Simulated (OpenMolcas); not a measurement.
# A workflow on Si, part 2 of 2

OpenMolcas 26.06. Earlier steps stand in the parts before.

### Step 2. The Si atom: a single-point energy at CASSCF(4,4)/def2-TZVP (run 2)

Contents of geom.xyz:

```xyz
1

Si     0.000000     0.000000     0.000000
```

Contents of step2.inp:

```
* Si CASSCF

&GATEWAY
 BASLIB
 $CurrDir
 COORD
 geom.xyz
 BASIS
 def2-TZVP
 GROUP
 NoSym

&SEWARD

&RASSCF
 FILEORB
 $CurrDir/step1.RasOrb
 SPIN
 3
 NACTEL
 4 0 0
 INACTIVE
 5
 RAS2
 4
 ORBLISTING
 Nothing
```

The basis set def2-TZVP is read from a file made from the Basis Set Exchange's data (not shown).

Launch:

```bash
$ export MOLCAS_MEM=1860
$ pymolcas step2.inp > step2.log
```

The log of the run:

```text
--- Start Module: gateway ---

                                              &GATEWAY

                       available to each process: 1.9 GB of memory, 1 thread

 Basis Set     1 Label: SI.DEF2-TZVP
 Basis set is read from library:.
 basistype.tbl is not found

++    Symmetry information:
      ---------------------

                    Character Table for C1

                             E
                    a        1  x, y, xy, Rz, z, xz, Ry, yz, Rx, I
--

++    Basis set information:
      ----------------------

      Basis set label: SI.DEF2-TZVP.........

      Electronic valence basis set:
      ------------------
      Associated Effective Charge  14.000000 au
      Associated Actual Charge     14.000000 au
      Nuclear Model: Point charge

      Shell  nPrim  nBasis  Cartesian Spherical Contaminant
         s      14       5        X
         p       9       5        X
         d       3       2                 X
         f       1       1                 X
--

++    Molecular structure info:
      -------------------------

                    ************************************************
                    **** Cartesian Coordinates / bohr, angstrom ****
                    ************************************************

     Center  Label                x              y              z                     x              y              z
        1      SI1              0.000000       0.000000       0.000000              0.000000       0.000000       0.000000
--

            Nuclear Potential Energy              0.00000000 au

--- Stop Module: gateway /rc=_RC_ALL_IS_WELL_ ---

--- Start Module: seward ---

                                              &SEWARD

                       available to each process: 1.9 GB of memory, 1 thread

               SEWARD will generate:
                  Multipole Moment integrals up to order  2
                  Kinetic Energy integrals
                  Nuclear Attraction integrals (point charge)
                  One-Electron Hamiltonian integrals
                  Velocity integrals
                  Orbital angular momentum around (  0.0000   0.0000   0.0000 )
                  Velocity quadrupole around (  0.0000   0.0000   0.0000 )
                  Two-Electron Repulsion integrals

                   Integrals are discarded if absolute value <: 1.00E-14
                   Integral cutoff threshold is set to       <: 1.00E-16

            Nuclear Potential Energy              0.00000000 au

      Basis set specifications :
      Symmetry species         a
      Basis functions           37

--- Stop Module: seward /rc=_RC_ALL_IS_WELL_ ---

--- Start Module: rasscf ---

                                              &RASSCF

                       available to each process: 1.9 GB of memory, 1 thread

      Header of the ONEINT file:
      --------------------------

      OrdInt status: non-squared

      Cartesian coordinates in angstrom:
      -----------------------------------------------------
      No.  Label        X            Y            Z
      -----------------------------------------------------
       1   SI1        0.00000000   0.00000000   0.00000000
      -----------------------------------------------------
      Nuclear repulsion energy =    0.00000000

++    Wave function specifications:
      -----------------------------

      Number of closed shell electrons          10
      Number of electrons in active shells       4
      Max number of holes in RAS1 space          0
      Max nr of electrons in RAS3 space          0
      Number of inactive orbitals                5
      Number of active orbitals                  4
      Number of secondary orbitals              28
      Spin quantum number                      1.0
      State symmetry                             1
--

++    Orbital specifications:
      -----------------------

      Symmetry species                           1
                                                 a
      Frozen orbitals                            0
      Inactive orbitals                          5
      Active orbitals                            4
      RAS1 orbitals                              0
      RAS2 orbitals                              4
      RAS3 orbitals                              0
      Secondary orbitals                        28
      Deleted orbitals                           0
      Number of basis functions                 37
--

++    CI expansion specifications:
      ----------------------------

      Number of CSFs                            15
      Number of determinants                    16
      Number of root(s) required                 1
      Root chosen for geometry opt.              1
      CI root used                               1

      highest root included in the CI            1
      max. size of the explicit Hamiltonian     15
--

++    Optimization specifications:
      ----------------------------

      RASSCF algorithm: Conventional
      Maximum number of macro iterations       200
      Maximum number of SX iterations          100
      Threshold for RASSCF energy            1.000E-08
      Threshold for max MO rotation          1.000E-01
      Threshold for max BLB element          1.000E-04
      Level shift parameter                  5.000E-01
      Make Quasi-Newton update
--

      The MO-coefficients are taken from the file:
      step1.RasOrb
      Title: RASSCF canonical orbitals for CASPT2

      Total molecular charge    0.00

      ************************************************************************************************************************
      *                                            Wave function control section                                             *
      ************************************************************************************************************************

                                         RASSCF iterations: Energy and convergence statistics
                                         ----------------------------------------------------

          iter iter root      energy       change     param      element    value   shift minimum  type update hh:mm:ss
 Nr of preliminary CI iterations:   1
        1   1    4    1  -288.85253427    0.00E+00   3.40E-01*   6  14 1 -9.96E-03*  0.08   0.00    SX    NO    0:00:00
        2   1    4    1  -288.85899533   -6.46E-03*  7.83E-02    6  14 1 -1.17E-02*  0.11   0.00    SX    NO    0:00:00
        3   1    4    1  -288.85972630   -7.31E-04*  3.19E-02    6  14 1 -4.49E-03*  0.13   0.00    SX    NO    0:00:00
        4   1    4    1  -288.85985453   -1.28E-04* -1.41E-02    6  19 1  1.73E-03*  0.14   0.00    SX    NO    0:00:00
        5   1    4    1  -288.85987984   -2.53E-05* -1.16E-02    6  13 1  7.65E-04*  0.14   1.84    LS   YES    0:00:00
        6   1    3    1  -288.85988650   -6.66E-06*  3.99E-04    6  14 1  2.73E-04*  0.14   1.03    QN   YES    0:00:00
        7   1    3    1  -288.85988667   -1.65E-07*  2.13E-04    6  14 1  1.08E-04*  0.14   1.53    LS   YES    0:00:00
        8   1    3    1  -288.85988669   -2.29E-08*  1.64E-04    6  14 1  2.01E-05   0.14   1.00    QN   YES    0:00:00
        9   1    3    1  -288.85988669   -2.62E-09   3.94E-05    6  13 1  3.36E-06   0.14   1.22    QN   YES    0:00:00
      Convergence after  9 iterations
       10   1    3    1  -288.85988669   -1.85E-10   3.94E-05    3  34 1  6.29E-07   0.14   1.22    QN   YES    0:00:00

      ************************************************************************************************************************
                                                      Wave function printout:
                       occupation of active orbitals, and spin coupling of open shells (u,d: Spin up or down)
      ************************************************************************************************************************

      Note: transformation to natural orbitals
      has been made, which may change the order of the CSFs.

      printout of CI-coefficients larger than  0.05 for root  1
      energy=    -288.859887
      conf/sym  1111     Coeff  Weight
             1  2uu0  -0.98992 0.97995
            15  0uu2   0.14161 0.02005

      Natural orbitals and occupation numbers for root  1
      sym 1:   1.959891   1.000000   1.000000   0.040109

      ************************************************************************************************************************
      *                                                    Final results                                                     *
      ************************************************************************************************************************

++    Final optimization conditions:
      ------------------------------

      Average CI energy                            -288.85988669
      RASSCF energy for state  1                   -288.85988669
      Super-CI energy                                -0.00000000
      RASSCF energy change                           -0.00000000
      Max change in MO coefficients              -3.868E-05
      Max non-diagonal density matrix element     3.944E-05
      Maximum BLB matrix element                  6.293E-07
      (orbital pair   3,  34 in symmetry   1)
      Norm of electronic gradient            1.407E-06
--

      Final state energy(ies):
      ------------------------

::    RASSCF root number  1 Total energy:   -288.85988669
      Von Neumann Entropy (Root   1) =  1.14175

      Mulliken population analysis for root number:  1
      -----------------------------------------------

++    Molecular charges:
      ------------------

      Mulliken charges per centre
      ---------------------------

                SI1
      Total   14.0000

      N-E     -0.0000

      Total electronic charge=   14.000000

      Total            charge=   -0.000000
--

      Expectation values of various properties for root number:  1
      -----------------------------------------------------------

++    Molecular properties:
      ---------------------

      Charge (e):
                      =   -0.0000
      Dipole Moment (debye):
      Origin of the operator (angstrom)=    0.0000    0.0000    0.0000
                   X= -9.0420E-13               Y= -3.8921E-12               Z=  1.2026E-12           Total=  4.1728E-12
      Quadrupole Moment (debye*angstrom):
      Origin of the operator (angstrom)=    0.0000    0.0000    0.0000
                  XX= -1.5924E+01              XY= -5.1453E-06              XZ=  9.6207E-07              YY= -1.1493E+01
                  YZ= -8.2852E-01              ZZ= -1.5770E+01
      In traceless form (debye*angstrom)
                  XX= -2.2930E+00              XY= -7.7179E-06              XZ=  1.4431E-06              YY=  4.3535E+00
                  YZ= -1.2428E+00              ZZ= -2.0606E+00
--

      Mulliken spin population analysis for root number:  1
      ---------------------------------------------------

++    Molecular charges:
      ------------------

      Mulliken spin population per centre
      ---------------------------

                SI1
      Total    2.0000

      Total electronic spin=    2.000000
--

      Average orbitals are written to the RASORB file
      Natural orbitals for root   1 are written to the RASORB.1 file
      Spin density orbitals for root   1 are written to the SPDORB.1 file

--- Stop Module: rasscf /rc=_RC_ALL_IS_WELL_ ---

.##################.
.# Happy landing! #.
.##################.

    Timing: Wall=1.73 User=1.27 System=0.45
```

It took 2 s on 1 thread of Arm Neoverse V1, shared host; peak memory 0.37 GiB.

Runs 3 to 5 aren't shown in full; the table further down has their settings and results.

### Step 3. The Si atom: a single-point energy at PC-NEVPT2(4,4)/def2-TZVP (run 6)

geom.xyz is that of step 2.

Contents of step6.input:

```
* Si NEVPT2

&GATEWAY
 BasLib=$CurrDir
 Coord=geom.xyz
 Basis=def2-TZVP
 Group=NoSym

&SEWARD

&RASSCF
 FileOrb=$CurrDir/step2.RasOrb
 Spin=3
 Nactel=4 0 0
 Inactive=5
 Ras2=4
 OrbListing=Nothing

&CASPT2
 PC-NEVPT2
 Frozen=5
```

The basis set def2-TZVP is read from a file made from the Basis Set Exchange's data (not shown).

Run the same way, it converges to -288.91103 Eh (log not shown).

Runs 7 to 8 aren't shown in full; the table further down has their settings and results.

### Step 4. The Si atom: the energy at MRCI(4,4)/def2-TZVP (run 9)

geom.xyz is that of step 3.

Contents of step9.inp:

```
&GATEWAY
BasLib=$CurrDir
Coord=geom.xyz
Basis=def2-TZVP
Group=NoSym
&SEWARD
&RASSCF
FileOrb=$CurrDir/step2.RasOrb
Spin=3
Nactel=4 0 0
Inactive=5
Ras2=4
OrbListing=Nothing
&MOTRA
LumOrb
Frozen=5
&GUGA
Electrons=4
Spin=3
Inactive=0
Active=4
CIAll=1
&MRCI
SDCI
```

The basis set def2-TZVP is read from a file made from the Basis Set Exchange's data (not shown).

Run the same way, it converges to -288.92595 Eh (log not shown).

### Step 5. All runs side by side

| run | level | active rule | inactive | energy (Eh) | dipole moment (D) of the reference | wall time |
| --- | --- | --- | --- | --- | --- | --- |
| 1 | ROHF/def2-TZVP | – | – | -288.846568 | 0.00 | 2.9 s |
| 2 | CASSCF(4,4)/def2-TZVP | full valence | 5 | -288.859887 | 0.00 | 2 s |
| 3 | CASPT2(4,4)/def2-TZVP | full valence | 5 | -288.908219 | 0.00 | 2 s |
| 4 | CASPT2[IPEA 0](4,4)/def2-TZVP | full valence | 5 | -288.917897 | 0.00 | 2 s |
| 5 | SC-NEVPT2(4,4)/def2-TZVP | full valence | 5 | -288.910825 | 0.00 | 2 s |
| 6 | PC-NEVPT2(4,4)/def2-TZVP | full valence | 5 | -288.911030 | 0.00 | 1.9 s |
| 7 | MC-PDFT[tPBE](4,4)/def2-TZVP | full valence | 5 | -289.213655 | 0.00 | 2.1 s |
| 8 | MC-PDFT[ftPBE](4,4)/def2-TZVP | full valence | 5 | -289.278830 | 0.00 | 2.1 s |
| 9 | MRCI(4,4)/def2-TZVP | full valence | 5 | -288.925951 | 0.00 | 2.2 s |

### Step 6. Outcome

This closing draws on all 2 parts.

| quantity | value |
| --- | --- |
| Si atom, run 9: total energy | -288.92595 Eh |
| Si atom, run 9: dipole moment (CASSCF density) | 0.00 D |

In words: Below the ROHF energy at the same shape and in the same basis (def2-TZVP): CASSCF(4,4) -13.3 mEh; CASPT2(4,4) -61.7 mEh; CASPT2[IPEA 0](4,4) -71.3 mEh; SC-NEVPT2(4,4) -64.3 mEh; PC-NEVPT2(4,4) -64.5 mEh; MRCI(4,4) -79.4 mEh. Active-space methods hold only the correlation inside their space unless a perturbation or CI step follows. All runs together took 19 s, the longest 2.9 s.
